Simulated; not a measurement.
# YIr2: a trial structure relaxed, part 3 of 3

Aim: relax YIr2 from this start, Cu2Sb type (P4/nmm, No. 129), and see where it ends.

DFT PBE, scalar-relativistic, plane waves, PAW.

## 4. The relaxation

Contents of input.yaml:

```yaml
crystal:
  lattice:
    - [3.9861493787, 0.0, 0.0]
    - [0.0, 3.9861493787, 0.0]
    - [0.0, 0.0, 7.2504269593]
  atoms:
    - { symbol: "Y", position: [0.0, 0.5, 0.6578529507] }
    - { symbol: "Y", position: [0.5, 0.0, 0.3421470493] }
    - { symbol: Ir, position: [0.0, 0.0, 0.0] }
    - { symbol: Ir, position: [0.5, 0.5, 0.0] }
    - { symbol: Ir, position: [0.0, 0.5, 0.2463449383] }
    - { symbol: Ir, position: [0.5, 0.0, 0.7536550617] }
basis:
  ecutwfc: 420
kpoints:
  mp_grid: { grid: [10, 10, 6] }
hamiltonian:
  xc: pbe
scf:
  occupations: { method: gaussian, width: 0.1 }
output:
  forces: true
  stress: true
  eigenvalues: true
relax:
  adjacent_minimum: "off"
  f_tol: 0.01
  max_steps: 80
  cell: { stress_tol: 0.05 }
```

Launch:

```sh
$ dft run input.yaml --threads 1 --pin off --max-ram 2560MiB --backend cpu --events-out ev --progress --plain --runs-dir out
```

Output:

```text
Warning: RAYON_NUM_THREADS=1 ignored (pool sized by the plan → 1); use --threads N
Engine: dft, x86_64-unknown-linux-gnu
Pseudopotentials: kind: paw
Pseudopotential: Y, paw, valence charge 11, recommended cutoff 420 eV (normal), Y.paw
Pseudopotential: Ir, paw, valence charge 17, recommended cutoff 420 eV (normal), Ir.paw
Functional definition: PBE
  parameter kappa = 0.804
  parameter beta = 0.06672455060314922
  exchange = pbe_x(kappa = kappa, mu = beta*pi^2/3)
  correlation = pbe_c(beta = beta)
Crystal: 6 atoms, lattice volume = 115.205 Å³
Basis set: ecut = 420 eV, 2241 PW (Γ), exchange–correlation on 54×54×100 points (8 copies of the dense FFT grid, shifted against one another)
Bands: 54, of which v1, the nominal top of the filled ones, is band 45 counted from 1 (44 counted from 0)
Symmetry: 16 space group operations
Space group: P4/nmm (ITA 129), of the structure as read, at distance tolerance 4.9e-5 Å
k-points: 84 of 600
Non-local potential: Y, projectors of the file, l = 0: 3, l = 1: 2, l = 2: 2, l = 3: 1
Non-local potential: Ir, projectors of the file, l = 0: 3, l = 1: 2, l = 2: 2, l = 3: 1
PAW form: soft (Blöchl's): semilocal exchange-correlation on the pseudo side does not see the compensation charge
PAW one-centre angular grid: Y, 590 points (default); XC on 64 Gauss nodes
PAW one-centre angular grid: Ir, 590 points (default); XC on 64 Gauss nodes
Initial density: superposition of atomic densities (neutral atoms: chi_scale 0, normalization atom), corrected by the library's trained network
Initial wavefunctions: pseudopotential atomic-orbital guess
Functional: x = pbe(κ = 0.804, μ = 0.2195149727645171), c = pbe(β = 0.06672455060314922)
SCF iter   1: F=—  HF=-55440.750407 eV  |F-HF|=—  |Δ(HF+E_count)|=         —  Δρ=8.71e-3  dr2=4.02e-2  ethr=1.77e-3  ⟨swp⟩=4.6  Hψ=14834  notcnv=0
preconditioner: auto → Kerker (q_TF=auto, 2.618 Å⁻¹)  [metal: Δε(μ)=0.009 eV  Ē_g=9.221 eV  σ=0.100 eV  W_gap=0.05  n_scr=38 (ndim 8)  ℏωp=25.4 eV  f_vac=0.000  D(μ)=5.94/eV (n_scr^D=54)]
SCF iter   2: F=—  HF=-55440.750559 eV  |F-HF|=—  |Δ(HF+E_count)|=   1.52e-4  Δρ=4.69e-3  dr2=1.09e-2  ethr=4.47e-5  ⟨swp⟩=2.0  Hψ=5703  notcnv=0
SCF iter   3: F=—  HF=-55440.750869 eV  |F-HF|=—  |Δ(HF+E_count)|=   3.10e-4  Δρ=5.27e-4  dr2=3.05e-4  ethr=1.21e-5  ⟨swp⟩=2.2  Hψ=5539  notcnv=0
SCF iter   4: F=—  HF=-55440.750898 eV  |F-HF|=—  |Δ(HF+E_count)|=   2.99e-5  Δρ=1.21e-4  dr2=2.23e-5  ethr=3.39e-7  ⟨swp⟩=2.2  Hψ=5981  notcnv=0
SCF iter   5: F=—  HF=-55440.750872 eV  |F-HF|=—  |Δ(HF+E_count)|=   2.61e-5  Δρ=3.32e-5  dr2=1.53e-6  ethr=2.48e-8  ⟨swp⟩=2.4  Hψ=5925  notcnv=0
SCF iter   6: F=-55440.750872 eV  HF=-55440.750872 eV  |F-HF|=2.68e-9  |Δ(HF+E_count)|=   5.37e-8  Δρ=7.16e-6  dr2=5.48e-8  ethr=1.11e-10  ⟨swp⟩=7.0  Hψ=17631  notcnv=0
SCF 1 converged in 6 iterations: F = -55440.750872 eV  dr2 = 5.48e-8
relax step   1: F+E_penalty+E_count = -55440.75087235 eV  Δ(F+E_penalty+E_count) = +0.000e0 eV  max|allowed force component| = 1.342e-1 eV/Å  Δτ_max = 0.0000 Å  P = +0.162 GPa  Ω = 115.205 Å³  (6 SCF iters, dr2 threshold 1.00e-7 eV, accepted)
Crystal: 6 atoms, lattice volume = 115.596 Å³
Basis set: ecut = 420 eV, 2257 PW (Γ), exchange–correlation on 54×54×100 points (8 copies of the dense FFT grid, shifted against one another)
Initial density: handed on by an earlier stage of this run
Initial wavefunctions: those handed on with the density
iter 1 solved again at ethr=1.58e-4 eV; its pass at ethr=3.10e-3 eV (dr2=1.42e-1 eV) is discarded
SCF iter   1: F=—  HF=-55440.767279 eV  |F-HF|=—  |Δ(HF+E_count)|=         —  Δρ=4.56e-3  dr2=1.41e-1  ethr=1.58e-4  ⟨swp⟩=1.0  Hψ=19350  notcnv=0
preconditioner: auto → Kerker (q_TF=auto, 2.617 Å⁻¹)  [metal: Δε(μ)=0.006 eV  Ē_g=9.183 eV  σ=0.100 eV  W_gap=0.03  n_scr=36 (ndim 8)  ℏωp=25.4 eV  f_vac=0.000  D(μ)=6.01/eV (n_scr^D=54)]
SCF iter   2: F=—  HF=-55440.757584 eV  |F-HF|=—  |Δ(HF+E_count)|=   9.70e-3  Δρ=2.47e-3  dr2=4.83e-2  ethr=1.57e-4  ⟨swp⟩=1.0  Hψ=4536  notcnv=0
SCF iter   3: F=—  HF=-55440.752005 eV  |F-HF|=—  |Δ(HF+E_count)|=   5.58e-3  Δρ=4.51e-4  dr2=9.65e-4  ethr=5.36e-5  ⟨swp⟩=1.4  Hψ=4623  notcnv=0
SCF iter   4: F=—  HF=-55440.751786 eV  |F-HF|=—  |Δ(HF+E_count)|=   2.20e-4  Δρ=1.43e-4  dr2=5.79e-5  ethr=1.07e-6  ⟨swp⟩=2.1  Hψ=5289  notcnv=0
SCF iter   5: F=—  HF=-55440.751749 eV  |F-HF|=—  |Δ(HF+E_count)|=   3.63e-5  Δρ=3.83e-5  dr2=2.57e-6  ethr=6.43e-8  ⟨swp⟩=2.0  Hψ=6626  notcnv=0
SCF iter   6: F=-55440.751749 eV  HF=-55440.751749 eV  |F-HF|=1.87e-8  |Δ(HF+E_count)|=   6.06e-8  Δρ=9.33e-6  dr2=1.43e-7  ethr=6.67e-10  ⟨swp⟩=5.8  Hψ=16640  notcnv=0
SCF 2 converged in 6 iterations: F = -55440.751749 eV  dr2 = 1.43e-7
relax step   2: F+E_penalty+E_count = -55440.75174934 eV  Δ(F+E_penalty+E_count) = -8.770e-4 eV  max|allowed force component| = 2.318e-1 eV/Å  Δτ_max = 0.0399 Å  P = -0.288 GPa  Ω = 115.596 Å³  energy of the carried Pulay correction = -9.765e-5 eV  (6 SCF iters, dr2 threshold 6.00e-7 eV, accepted)
Crystal: 6 atoms, lattice volume = 115.494 Å³
Basis set: ecut = 420 eV, 2233 PW (Γ), exchange–correlation on 54×54×100 points (8 copies of the dense FFT grid, shifted against one another)
iter 1 solved again at ethr=9.36e-5 eV; its pass at ethr=3.10e-3 eV (dr2=8.43e-2 eV) is discarded
SCF iter   1: F=—  HF=-55440.766425 eV  |F-HF|=—  |Δ(HF+E_count)|=         —  Δρ=3.22e-3  dr2=8.30e-2  ethr=9.36e-5  ⟨swp⟩=1.0  Hψ=15292  notcnv=0
preconditioner: auto → Kerker (q_TF=auto, 2.617 Å⁻¹)  [metal: Δε(μ)=0.003 eV  Ē_g=9.213 eV  σ=0.100 eV  W_gap=0.02  n_scr=36 (ndim 8)  ℏωp=25.4 eV  f_vac=0.000  D(μ)=5.85/eV (n_scr^D=46)]
SCF iter   2: F=—  HF=-55440.761440 eV  |F-HF|=—  |Δ(HF+E_count)|=   4.99e-3  Δρ=1.73e-3  dr2=2.90e-2  ethr=9.22e-5  ⟨swp⟩=1.0  Hψ=4536  notcnv=0
SCF iter   3: F=—  HF=-55440.758528 eV  |F-HF|=—  |Δ(HF+E_count)|=   2.91e-3  Δρ=3.51e-4  dr2=4.68e-4  ethr=3.23e-5  ⟨swp⟩=1.2  Hψ=4571  notcnv=0
SCF iter   4: F=—  HF=-55440.758456 eV  |F-HF|=—  |Δ(HF+E_count)|=   7.17e-5  Δρ=1.06e-4  dr2=1.91e-5  ethr=5.20e-7  ⟨swp⟩=2.0  Hψ=5863  notcnv=0
SCF iter   5: F=—  HF=-55440.758454 eV  |F-HF|=—  |Δ(HF+E_count)|=   1.84e-6  Δρ=2.48e-5  dr2=1.47e-6  ethr=2.13e-8  ⟨swp⟩=2.2  Hψ=6467  notcnv=0
SCF iter   6: F=-55440.758454 eV  HF=-55440.758454 eV  |F-HF|=1.08e-8  |Δ(HF+E_count)|=   3.45e-8  Δρ=7.36e-6  dr2=8.49e-8  ethr=6.67e-10  ⟨swp⟩=5.1  Hψ=16185  notcnv=0
SCF 3 converged in 6 iterations: F = -55440.758454 eV  dr2 = 8.49e-8
relax step   3: F+E_penalty+E_count = -55440.75845443 eV  Δ(F+E_penalty+E_count) = -6.705e-3 eV  max|allowed force component| = 2.785e-2 eV/Å  Δτ_max = 0.0257 Å  P = -0.054 GPa  Ω = 115.494 Å³  energy of the carried Pulay correction = -7.221e-5 eV  (6 SCF iters, dr2 threshold 6.00e-7 eV, accepted)
Crystal: 6 atoms, lattice volume = 115.438 Å³
iter 1 solved again at ethr=5.57e-7 eV; its pass at ethr=3.10e-3 eV (dr2=5.01e-4 eV) is discarded
SCF iter   1: F=—  HF=-55440.758839 eV  |F-HF|=—  |Δ(HF+E_count)|=         —  Δρ=3.74e-4  dr2=4.88e-4  ethr=5.57e-7  ⟨swp⟩=2.1  Hψ=18357  notcnv=0
preconditioner: auto → Kerker (q_TF=auto, 2.617 Å⁻¹)  [metal: Δε(μ)=0.018 eV  Ē_g=9.206 eV  σ=0.100 eV  W_gap=0.10  n_scr=36 (ndim 8)  ℏωp=25.4 eV  f_vac=0.000  D(μ)=5.90/eV (n_scr^D=46)]
SCF iter   2: F=—  HF=-55440.758803 eV  |F-HF|=—  |Δ(HF+E_count)|=   3.53e-5  Δρ=1.99e-4  dr2=1.51e-4  ethr=5.43e-7  ⟨swp⟩=1.0  Hψ=4536  notcnv=0
SCF iter   3: F=—  HF=-55440.758781 eV  |F-HF|=—  |Δ(HF+E_count)|=   2.17e-5  Δρ=3.48e-5  dr2=4.25e-6  ethr=1.68e-7  ⟨swp⟩=1.0  Hψ=4536  notcnv=0
SCF iter   4: F=—  HF=-55440.758754 eV  |F-HF|=—  |Δ(HF+E_count)|=   2.77e-5  Δρ=1.23e-5  dr2=3.07e-7  ethr=4.73e-9  ⟨swp⟩=2.0  Hψ=5151  notcnv=0
iter 5 did not close the SCF: its close was put off for the readings that it lacked (scf_convergence_deferred on its scf_iter line)
SCF iter   5: F=-55440.758754 eV  HF=-55440.758754 eV  |F-HF|=1.45e-8  |Δ(HF+E_count)|=   6.30e-8  Δρ=4.21e-6  dr2=2.66e-8  ethr=3.41e-10  ⟨swp⟩=2.0  Hψ=6749  notcnv=0
SCF iter   6: F=-55440.758754 eV  HF=-55440.758754 eV  |F-HF|=4.87e-10  |Δ(HF+E_count)|=   2.88e-9  Δρ=1.19e-6  dr2=2.07e-9  ethr=2.95e-11  ⟨swp⟩=1.8  Hψ=13149  notcnv=0
SCF 4 converged in 6 iterations: F = -55440.758754 eV  dr2 = 2.07e-9
relax step   4: F+E_penalty+E_count = -55440.75875370 eV  Δ(F+E_penalty+E_count) = -2.993e-4 eV  max|allowed force component| = 1.808e-3 eV/Å  Δτ_max = 0.0027 Å  P = -0.028 GPa  Ω = 115.438 Å³  energy of the carried Pulay correction = -5.837e-5 eV  (6 SCF iters, dr2 threshold 1.16e-7 eV, accepted)
Crystal: 6 atoms, lattice volume = 115.396 Å³
Basis set: ecut = 420 eV, 2231 PW (Γ), exchange–correlation on 54×54×100 points (8 copies of the dense FFT grid, shifted against one another)
iter 1 solved again at ethr=5.89e-8 eV; its pass at ethr=3.10e-3 eV (dr2=5.30e-5 eV) is discarded
SCF iter   1: F=—  HF=-55440.758848 eV  |F-HF|=—  |Δ(HF+E_count)|=         —  Δρ=1.65e-4  dr2=4.77e-5  ethr=5.89e-8  ⟨swp⟩=3.0  Hψ=19120  notcnv=0
preconditioner: auto → Kerker (q_TF=auto, 2.618 Å⁻¹)  [metal: Δε(μ)=0.018 eV  Ē_g=9.206 eV  σ=0.100 eV  W_gap=0.10  n_scr=36 (ndim 8)  ℏωp=25.4 eV  f_vac=0.000  D(μ)=5.89/eV (n_scr^D=46)]
SCF iter   2: F=—  HF=-55440.758816 eV  |F-HF|=—  |Δ(HF+E_count)|=   3.13e-5  Δρ=8.93e-5  dr2=1.55e-5  ethr=5.30e-8  ⟨swp⟩=1.0  Hψ=4536  notcnv=0
SCF iter   3: F=—  HF=-55440.758809 eV  |F-HF|=—  |Δ(HF+E_count)|=   6.79e-6  Δρ=1.62e-5  dr2=5.17e-7  ethr=1.73e-8  ⟨swp⟩=1.2  Hψ=4722  notcnv=0
SCF iter   4: F=—  HF=-55440.758809 eV  |F-HF|=—  |Δ(HF+E_count)|=   1.88e-7  Δρ=4.82e-6  dr2=3.13e-8  ethr=5.75e-10  ⟨swp⟩=2.2  Hψ=6168  notcnv=0
iter 5 did not close the SCF: its close was put off for the readings that it lacked (scf_convergence_deferred on its scf_iter line)
SCF iter   5: F=-55440.758809 eV  HF=-55440.758809 eV  |F-HF|=1.46e-11  |Δ(HF+E_count)|=   2.44e-9  Δρ=1.27e-6  dr2=1.59e-9  ethr=3.48e-11  ⟨swp⟩=2.1  Hψ=6487  notcnv=0
SCF iter   6: F=-55440.758809 eV  HF=-55440.758809 eV  |F-HF|=2.91e-11  |Δ(HF+E_count)|=  1.46e-10  Δρ=3.23e-7  dr2=1.69e-10  ethr=1.76e-12  ⟨swp⟩=1.0  Hψ=12281  notcnv=0
SCF 5 converged in 6 iterations: F = -55440.758809 eV  dr2 = 1.69e-10
relax step   5: F+E_penalty+E_count = -55440.75880928 eV  Δ(F+E_penalty+E_count) = -5.558e-5 eV  max|allowed force component| = 3.343e-3 eV/Å  Δτ_max = 0.0004 Å  P = +0.032 GPa  Ω = 115.396 Å³  energy of the carried Pulay correction = -4.775e-5 eV  (6 SCF iters, dr2 threshold 2.76e-8 eV, accepted)
Basis set: ecut = 420 eV, 2231 PW (Γ), exchange–correlation on 54×54×96 points (8 copies of the dense FFT grid, shifted against one another)
Initial wavefunctions: pseudopotential atomic-orbital guess (no wavefunctions were taken with the density)
iter 1 solved again at ethr=1.10e-7 eV; its pass at ethr=3.10e-3 eV (dr2=9.92e-5 eV) is discarded
SCF iter   1: F=—  HF=-55440.758850 eV  |F-HF|=—  |Δ(HF+E_count)|=         —  Δρ=8.05e-5  dr2=2.49e-7  ethr=1.10e-7  ⟨swp⟩=3.0  Hψ=24856  notcnv=0
SCF iter   2: F=—  HF=-55440.758824 eV  |F-HF|=—  |Δ(HF+E_count)|=   2.62e-5  Δρ=4.08e-5  dr2=6.01e-8  ethr=2.77e-10  ⟨swp⟩=2.0  Hψ=7910  notcnv=0
SCF iter   3: F=—  HF=-55440.758830 eV  |F-HF|=—  |Δ(HF+E_count)|=   6.24e-6  Δρ=1.74e-6  dr2=6.23e-10  ethr=6.68e-11  ⟨swp⟩=2.0  Hψ=8150  notcnv=0
iter 4 did not close the SCF: its close was put off for the readings that it lacked (scf_convergence_deferred on its scf_iter line)
SCF iter   4: F=-55440.758830 eV  HF=-55440.758830 eV  |F-HF|=7.28e-12  |Δ(HF+E_count)|=   7.93e-9  Δρ=1.92e-7  dr2=3.49e-11  ethr=1.00e-12  ⟨swp⟩=1.0  Hψ=4537  notcnv=0
iter 5 did not close the SCF: its close was put off for the readings that it lacked (scf_convergence_deferred on its scf_iter line)
SCF iter   5: F=-55440.758830 eV  HF=-55440.758830 eV  |F-HF|=0.00e0  |Δ(HF+E_count)|=  1.46e-11  Δρ=3.73e-8  dr2=4.72e-12  ethr=1.00e-12  ⟨swp⟩=1.0  Hψ=4536  notcnv=0
iter 6 did not close the SCF: its close was put off for the readings that it lacked (scf_convergence_deferred on its scf_iter line)
SCF iter   6: F=-55440.758830 eV  HF=-55440.758830 eV  |F-HF|=7.28e-12  |Δ(HF+E_count)|=  7.28e-12  Δρ=1.12e-8  dr2=4.21e-13  ethr=1.00e-12  ⟨swp⟩=1.0  Hψ=4536  notcnv=0
iter 7 did not close the SCF: its close was put off for the readings that it lacked (scf_convergence_deferred on its scf_iter line)
SCF iter   7: F=-55440.758830 eV  HF=-55440.758830 eV  |F-HF|=7.28e-12  |Δ(HF+E_count)|=  7.28e-12  Δρ=2.06e-9  dr2=9.32e-15  ethr=1.00e-12  ⟨swp⟩=1.0  Hψ=4536  notcnv=0
SCF iter   8: F=-55440.758830 eV  HF=-55440.758830 eV  |F-HF|=2.18e-11  |Δ(HF+E_count)|=  1.46e-11  Δρ=5.59e-10  dr2=4.17e-16  ethr=1.00e-12  ⟨swp⟩=1.0  Hψ=9408  notcnv=0
SCF 6 converged in 8 iterations: F = -55440.758830 eV  dr2 = 4.17e-16
relax step   6: F+E_penalty+E_count = -55440.75883000 eV  Δ(F+E_penalty+E_count) = -2.072e-5 eV  max|allowed force component| = 3.367e-3 eV/Å  Δτ_max = 0.0000 Å  P = +0.031 GPa  Ω = 115.396 Å³  stress off target by 3.76e-2 GPa  SCF on the basis re-selected at this cell (its energy is not comparable with the rows above)  (8 SCF iters)
basis re-selected at this cell: Δ(F+E_penalty+E_count) = -2.072e-5 eV, ΔP = -0.000 GPa vs the last step (what re-selecting the basis moved, of the pressure what is left beyond the Pulay correction that the steps carried, after the strain that the cell walked since its last selection, with what the two solves' SCF thresholds leave and, on support functions, any second-order correction that the steps lacked; it is no measure of the basis error at this ecutwfc). The dense FFT grid was sized anew with the basis: this SCF ran on 27×27×48 points, the steps before it on 27×27×50, so part of this shift can come from that change (see relax.cell in the input reference). This SCF's stress stands 3.76e-2 GPa from its target on what of the cell is left free (relax.cell.stress_tol is 5.00e-2 GPa) and its largest allowed force component is 3.37e-3 eV/Å (relax.f_tol is 1.00e-2 eV/Å): within both
SCF converged after 8 iterations
Free energy (F): -55440.758830 eV
Harris-Foulkes:  -55440.758830 eV  (|F-HF|=2.18e-11)
Internal energy: -55440.729370 eV  (E = F + TS)
E sigma→0 (E₀):  -55440.744100 eV
Entropy (-TS):   -0.029460 eV (-4.910 meV/atom)
Fermi energy:    17.312892 eV
--- Per-component energies (eV) ---
  E_band       = -890.132957
  E_kinetic    = 3105.193361
  E_local      = -8433.855234  (includes V_loc(G=0)·N_el)
  E_nonlocal   = 395.033920
  E_hartree    = 3339.233926
  E_xc         = -1418.653578
  E_vxc        = -1598.501046  (∫ρ·V_xc dr)
  E_paw        = -42545.791549  (= ΣΔE_a)
  E_vpaw       = -1036.472078  (= ΣTr[D̂ρ^β])
  E_aug_tail   = 0.000268  (compensation charges beyond the density's cutoff)
  E_ewald      = -9881.890484
  E_smearing   = -0.029460  (= −TS)
  E_closure    = -0.000000  (closes the sum)
  Σ components = -55440.758830   (vs F -55440.758830, Δ=0.00e0)
--- Forces (eV/Å), atoms counted from 1 ---
  atom   1  Y     -0.00000000     0.00000000    -0.00154747
  atom   2  Y      0.00000000    -0.00000000     0.00154747
  atom   3  Ir     0.00000000    -0.00000000    -0.00000000
  atom   4  Ir    -0.00000000     0.00000000    -0.00000000
  atom   5  Ir    -0.00000000     0.00000000     0.00336704
  atom   6  Ir     0.00000000    -0.00000000    -0.00336704
  max |Σ_I F_I| component: 2.86e-17 eV/Å
--- Stress (GPa, compression-positive) ---
        0.028007      -0.000000       0.000000
       -0.000000       0.028007       0.000000
        0.000000       0.000000       0.037590
  P = ⅓ Tr σ = 0.0312 GPa (0.312 kbar)
--- Band table (eV; the first three rows and the last of 84) ---
  k-point 0: bands = ["-74.7177", "-74.6925", "-74.2118", "-74.2102", "-31.7192", "-31.7192", "-31.7098", "-31.6046", "-31.4744", "-31.4744", "-31.1231", "-31.1231", "-31.1147", "-31.1147", "-31.0722", "-31.0139", "-24.2568", "-24.2163", "-4.4332", "-4.3365", "-4.3365", "-4.2381", "-4.2005", "-4.2005", "9.1167", "11.5814", "11.9856", "12.2130", "12.2916", "12.6524", "12.6524", "12.9090", "13.8281", "14.2650", "14.2650", "14.7467", "15.2947", "15.4194", "16.4768", "16.4768", "16.6481", "16.9795", "16.9795", "17.1495", "17.4183", "17.6870", "18.8370", "19.0410", "19.8513", "20.6450", "20.6450", "21.3593", "21.3593", "21.7764"]
  k-point 1: bands = ["-74.7177", "-74.6925", "-74.2118", "-74.2102", "-31.7192", "-31.7192", "-31.7098", "-31.6046", "-31.4744", "-31.4744", "-31.1232", "-31.1232", "-31.1147", "-31.1147", "-31.0719", "-31.0143", "-24.2565", "-24.2165", "-4.4310", "-4.3368", "-4.3368", "-4.2418", "-4.2002", "-4.2002", "9.1845", "11.5937", "12.0023", "12.2168", "12.3276", "12.6223", "12.6223", "12.7135", "13.7548", "14.2990", "14.2990", "14.7021", "15.4032", "15.4660", "16.4807", "16.5245", "16.5245", "17.0279", "17.0279", "17.2328", "17.3885", "17.7659", "18.8370", "19.0278", "19.8908", "20.4234", "20.4234", "20.9821", "20.9821", "21.7649"]
  k-point 2: bands = ["-74.7177", "-74.6925", "-74.2118", "-74.2102", "-31.7192", "-31.7192", "-31.7098", "-31.6046", "-31.4744", "-31.4744", "-31.1233", "-31.1233", "-31.1146", "-31.1146", "-31.0712", "-31.0150", "-24.2560", "-24.2170", "-4.4262", "-4.3374", "-4.3374", "-4.2494", "-4.1996", "-4.1996", "9.3371", "11.5830", "12.0550", "12.2245", "12.3753", "12.4104", "12.5666", "12.5666", "13.6011", "14.3586", "14.3586", "14.6257", "15.5463", "15.5706", "16.1346", "16.6806", "16.6806", "17.0765", "17.0765", "17.3554", "17.4591", "17.8908", "18.8370", "18.9681", "19.9781", "19.9964", "19.9964", "20.6040", "20.6040", "21.7386"]
  k-point 83: bands = ["-74.7043", "-74.7043", "-74.2117", "-74.2117", "-31.7575", "-31.7575", "-31.6967", "-31.6967", "-31.4182", "-31.4182", "-31.1616", "-31.1616", "-31.0917", "-31.0917", "-31.0160", "-31.0160", "-24.2261", "-24.2261", "-4.4690", "-4.4690", "-4.3126", "-4.3126", "-4.2740", "-4.2740", "11.5990", "11.5990", "12.0106", "12.0106", "13.9439", "13.9439", "14.1702", "14.1702", "14.3148", "14.3148", "14.7033", "14.7033", "15.2990", "15.2990", "16.0398", "16.0398", "16.4039", "16.4039", "16.4964", "16.4964", "17.5813", "17.5813", "17.8150", "17.8150", "18.2616", "18.2616", "19.8859", "19.8859", "19.8889", "19.8889"]
--- Relaxed structure (5 steps of the walk, 5 accepted, 1 SCFs on fresh bases) ---
  F+E_penalty+E_count = -55440.75883000 eV   max|allowed force component| = 3.367e-3 eV/Å   (the final SCF, on the basis selected at the relaxed cell)
  cell:  # Å, volume = 115.3958 Å³
    - [4.010291518085657, -1.0255350426998002e-33, -5.916548323268079e-35]
    - [-7.88873109769077e-35, 4.010291518085657, -6.310984878152616e-34]
    - [-7.1744261430587634e-34, -1.1479081828894021e-33, 7.175270048508011]
  atoms:
    - { symbol: Y, position: [-7.2668346751696005e-34, 0.5, 0.6561745395165] }
    - { symbol: Y, position: [0.5, 2.3654487385194064e-35, 0.3438254604835002] }
    - { symbol: Ir, position: [-8.353934520957246e-34, -9.71343843689885e-35, 1.993817612069164e-20] }
    - { symbol: Ir, position: [0.5, 0.5, 1.9938176120691654e-20] }
    - { symbol: Ir, position: [1.3595668268123126e-33, 0.5, 0.24516502070361393] }
    - { symbol: Ir, position: [0.5, 7.197003608686719e-35, 0.7548349792963863] }
```

It took 87 s on 1 thread of Intel Xeon 6975P-C (Granite Rapids), shared host; peak memory 0.67 GiB.

Step by step:

| step | energy from step 1 (eV/cell) | largest force component (eV/Å) | pressure (GPa) | volume (Å³) |
| --- | --- | --- | --- | --- |
| 1 | 0.0000 | 0.1342 | 0.16 | 115.20 |
| 2 | -0.0009 | 0.2318 | -0.29 | 115.60 |
| 3 | -0.0076 | 0.0278 | -0.05 | 115.49 |
| 4 | -0.0079 | 0.0018 | -0.03 | 115.44 |
| 5 | -0.0079 | 0.0033 | 0.03 | 115.40 |
| 6 | -0.0080 | 0.0034 | 0.03 | 115.40 |

Step 1 is the start. Step 6 repeats the geometry before it on a plane-wave basis chosen anew for that cell, so its energy need not be comparable with the rows above.

|  | before | after | change |
| --- | --- | --- | --- |
| a (Å) | 3.986 | 4.010 | +0.6 % |
| b (Å) | 3.986 | 4.010 | +0.6 % |
| c (Å) | 7.250 | 7.175 | -1.0 % |
| volume (Å³/atom) | 19.20 | 19.23 | +0.2 % |
| shortest distance (Å) | 2.676 | 2.667 | -0.3 % |
| space group (0.01 Å) | P4/nmm | P4/nmm | same |

The run keeps the 16 symmetry operations of the start, so it could not have lowered the symmetry.

## 5. Results

The summary covers parts 1 to 3. Changes of volume or cell count from the first structure of part 1.

Formation energies count from the elements, computed with the same settings in runs not shown here.

```
                          quantity                                                                      value
                              cell  a = 4.010 Å, b = 4.010 Å, c = 7.175 Å, α = 90.00°, β = 90.00°, γ = 90.00°
                       space group                                                           P4/nmm (No. 129)
                            volume                                                              19.23 Å³/atom
                   gap on the mesh                                                               none (metal)
formation energy from the elements                                                             -0.359 eV/atom
```

In words: The space group stayed P4/nmm, and from the first guess the volume went from 17.09 to 19.23 Å³/atom. With -0.36 eV/atom it lies under the elements, which doesn't yet make it stable against other compounds of them. Spin-orbit coupling is left out for Ir.
